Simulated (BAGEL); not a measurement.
# RI-MP2/def2-SVP (density fitting with qzvpp-jkfit) run of GeSiH6O (SMILES [SiH3][O][GeH3])

Aim: the energy change on altering one bond length of GeSiH6O at RI-MP2/def2-SVP (density fitting with qzvpp-jkfit), from 2 runs. 

Program for the calculation: BAGEL 1.2.2.

2 further runs of the same task are left out: 2 that didn't finish.

## 1. Starting point

GeSiH6O has 9 atoms, charge 0, and is taken as a singlet. As SMILES, `[SiH3][O][GeH3]`. Geometry: relaxed at PBE0-D4/def2-TZVP.

Bond lengths: Si1–O2 1.633 Å, O2–Ge3 1.776 Å, Si1–H4 1.490 Å, Si1–H5 1.484 Å, Si1–H6 1.490 Å, Ge3–H7 1.532 Å, Ge3–H8 1.538 Å, Ge3–H9 1.538 Å. Some angles: Si1–O2–Ge3 134.7°, O2–Si1–H4 111.0°, O2–Si1–H5 108.2°, O2–Si1–H6 111.0°, O2–Ge3–H7 105.5°, O2–Ge3–H8 108.4°, O2–Ge3–H9 108.4°, H4–Si1–H5 109.4°, H4–Si1–H6 107.8°, H5–Si1–H6 109.4°.

## 2. A single-point energy at RI-MP2/def2-SVP (density fitting with qzvpp-jkfit)

Input file mp2.json:

```json
{ "bagel" : [

{
  "title" : "molecule",
  "basis" : "svp",
  "df_basis" : "qzvpp-jkfit",
  "angstrom" : true,
  "geometry" : [
    { "atom" : "Si", "xyz" : [   -0.686600,    1.033100,   -0.921400 ] },
    { "atom" : "O", "xyz" : [    0.592700,    0.201900,   -0.339400 ] },
    { "atom" : "Ge", "xyz" : [    0.809800,   -1.049500,    0.901700 ] },
    { "atom" : "H", "xyz" : [   -1.697500,    0.113200,   -1.514500 ] },
    { "atom" : "H", "xyz" : [   -0.195800,    1.964800,   -1.966700 ] },
    { "atom" : "H", "xyz" : [   -1.355600,    1.810800,    0.159300 ] },
    { "atom" : "H", "xyz" : [    2.310800,   -1.355600,    0.917000 ] },
    { "atom" : "H", "xyz" : [   -0.018800,   -2.280500,    0.498400 ] },
    { "atom" : "H", "xyz" : [    0.329300,   -0.484400,    2.248700 ] }
  ]
},
{
  "title" : "hf"
},
{
  "title" : "mp2",
  "ncore" : 15
}

]}
```

On the command line:

```sh
$ BAGEL_NUM_THREADS=1 BAGEL mp2.json > mp2.out
```

What it wrote:

```text
* using 1 threads per process

  ===============================================================
  ===============================================================

  *** Geometry ***

  { "atom" : "Si", "xyz" : [     -1.297486,      1.952276,     -1.741194 ] },
  { "atom" : "O", "xyz" : [      1.120041,      0.381536,     -0.641373 ] },
  { "atom" : "Ge", "xyz" : [      1.530300,     -1.983268,      1.703966 ] },
  { "atom" : "H", "xyz" : [     -3.207810,      0.213917,     -2.861990 ] },
  { "atom" : "H", "xyz" : [     -0.370008,      3.712934,     -3.716524 ] },
  { "atom" : "H", "xyz" : [     -2.561713,      3.421916,      0.301033 ] },
  { "atom" : "H", "xyz" : [      4.366779,     -2.561713,      1.732879 ] },
  { "atom" : "H", "xyz" : [     -0.035527,     -4.309520,      0.941840 ] },
  { "atom" : "H", "xyz" : [      0.622287,     -0.915383,      4.249427 ] },

  Number of auxiliary basis functions:      579

  Since a DF basis is specified, we compute 2- and 3-index integrals:
    o Being stored without compression. Storage requirement is 0.041 GB

  Number of basis functions:       94
  Number of electrons      :       60

    * METHOD: MOLECULE                             0.37

  *** RHF ***

  === Nuclear Repulsion ===
   267.0006156898

      * DIIS with orbital gradients will be used.

  === RHF iteration (svp) ===
      0      -2442.12209652          0.01524596           0.13
      1      -2442.20811417          0.01176227           0.13
      2      -2442.28809772          0.00109185           0.13
      3      -2442.28936640          0.00011364           0.13
      4      -2442.28937979          0.00002938           0.13
      5      -2442.28938050          0.00001052           0.12
      6      -2442.28938057          0.00000259           0.12
      7      -2442.28938058          0.00000073           0.13
      8      -2442.28938058          0.00000034           0.13
      9      -2442.28938058          0.00000012           0.13
     10      -2442.28938058          0.00000002           0.14
     11      -2442.28938058          0.00000001           0.14
    * SCF iteration converged.

    * Permanent dipole moment:
           (    0.060567,     0.382050,    -0.406444) a.u.

    * METHOD: HF                                   1.86

  *** RHF ***

  === Nuclear Repulsion ===
   267.0006156898

      * DIIS with orbital gradients will be used.

  === RHF iteration (svp) ===
      0      -2442.28938058          0.00000000           0.13
    * SCF iteration converged.

    * Permanent dipole moment:
           (    0.060567,     0.382050,    -0.406444) a.u.

  === DF-MP2 calculation ===

    * freezing 15 orbitals
    * 3-index integral transformation done
    * assembly done

      MP2 correlation energy:   -0.5217495196      0.07

      MP2 total energy:       -2442.8111301007

    * METHOD: MP2                                  0.34

  ===============================================================
```

It took 2.7 s on 1 thread of Arm Neoverse V1, shared host; peak memory 0.16 GiB.

## 3. The distorted shape at the same level

Input file input.json:

```json
{ "bagel" : [

{
  "title" : "molecule",
  "basis" : "svp",
  "df_basis" : "qzvpp-jkfit",
  "angstrom" : "true",
  "geometry" : [
    { "atom" : "Si", "xyz" : [   -0.878505,    1.157787,   -1.008705 ] },
    { "atom" : "O", "xyz" : [    0.592700,    0.201900,   -0.339400 ] },
    { "atom" : "Ge", "xyz" : [    0.809800,   -1.049500,    0.901700 ] },
    { "atom" : "H", "xyz" : [   -1.889405,    0.237887,   -1.601805 ] },
    { "atom" : "H", "xyz" : [   -0.387705,    2.089487,   -2.054005 ] },
    { "atom" : "H", "xyz" : [   -1.547505,    1.935487,    0.071995 ] },
    { "atom" : "H", "xyz" : [    2.310800,   -1.355600,    0.917000 ] },
    { "atom" : "H", "xyz" : [   -0.018800,   -2.280500,    0.498400 ] },
    { "atom" : "H", "xyz" : [    0.329300,   -0.484400,    2.248700 ] }
  ]
},
{ "title" : "hf" },
{ "title" : "mp2", "ncore" : 15 }

]}
```

On the command line:

```sh
$ BAGEL_NUM_THREADS=1 BAGEL input.json > input.out
```

What it wrote:

```text
* using 1 threads per process

  ===============================================================
  ===============================================================

  *** Geometry ***

  { "atom" : "Si", "xyz" : [     -1.660134,      2.187900,     -1.906176 ] },
  { "atom" : "O", "xyz" : [      1.120041,      0.381536,     -0.641373 ] },
  { "atom" : "Ge", "xyz" : [      1.530300,     -1.983268,      1.703966 ] },
  { "atom" : "H", "xyz" : [     -3.570458,      0.449541,     -3.026973 ] },
  { "atom" : "H", "xyz" : [     -0.732656,      3.948558,     -3.881507 ] },
  { "atom" : "H", "xyz" : [     -2.924361,      3.657540,      0.136051 ] },
  { "atom" : "H", "xyz" : [      4.366779,     -2.561713,      1.732879 ] },
  { "atom" : "H", "xyz" : [     -0.035527,     -4.309520,      0.941840 ] },
  { "atom" : "H", "xyz" : [      0.622287,     -0.915383,      4.249427 ] },

  Number of auxiliary basis functions:      579

  Since a DF basis is specified, we compute 2- and 3-index integrals:
    o Being stored without compression. Storage requirement is 0.041 GB

  Number of basis functions:       94
  Number of electrons      :       60

    * METHOD: MOLECULE                             0.37

  *** RHF ***

  === Nuclear Repulsion ===
   255.7941193581

      * DIIS with orbital gradients will be used.

  === RHF iteration (svp) ===
      0      -2442.07328284          0.01634004           0.13
      1      -2442.14828948          0.01381553           0.12
      2      -2442.26339470          0.00118803           0.12
      3      -2442.26486478          0.00013076           0.12
      4      -2442.26488278          0.00002725           0.13
      5      -2442.26488374          0.00000866           0.12
      6      -2442.26488382          0.00000347           0.12
      7      -2442.26488384          0.00000125           0.12
      8      -2442.26488384          0.00000044           0.12
      9      -2442.26488384          0.00000017           0.12
     10      -2442.26488384          0.00000003           0.12
     11      -2442.26488384          0.00000001           0.12
    * SCF iteration converged.

    * Permanent dipole moment:
           (    0.458657,     0.034933,    -0.134298) a.u.

    * METHOD: HF                                   1.78

  *** RHF ***

  === Nuclear Repulsion ===
   255.7941193581

      * DIIS with orbital gradients will be used.

  === RHF iteration (svp) ===
      0      -2442.26488384          0.00000000           0.12
    * SCF iteration converged.

    * Permanent dipole moment:
           (    0.458657,     0.034933,    -0.134299) a.u.

  === DF-MP2 calculation ===

    * freezing 15 orbitals
    * 3-index integral transformation done
    * assembly done

      MP2 correlation energy:   -0.5272643622      0.06

      MP2 total energy:       -2442.7921482043

    * METHOD: MP2                                  0.32

  ===============================================================
```

Run time: 2.6 s. Hardware: 1 thread of Arm Neoverse V1, shared host; peak memory 0.16 GiB.

## 4. What came out

At RI-MP2/def2-SVP (density fitting with qzvpp-jkfit), 15 core orbitals frozen:

```
                                                          quantity           value
                                         first shape: total energy  -2442.81113 Eh
         first shape: correlation energy (15 core orbitals frozen)      -521.7 mEh
                                     distorted shape: total energy  -2442.79215 Eh
     distorted shape: correlation energy (15 core orbitals frozen)      -527.3 mEh
energy change with the Si1–O2 bond stretched from 1.633 to 1.878 Å        0.517 eV
```

What this shows: With the Si1–O2 bond stretched from 1.633 to 1.878 Å the energy rises by 0.52 eV (11.9 kcal/mol). The first shape isn't relaxed at this level, so the change isn't measured from a minimum.
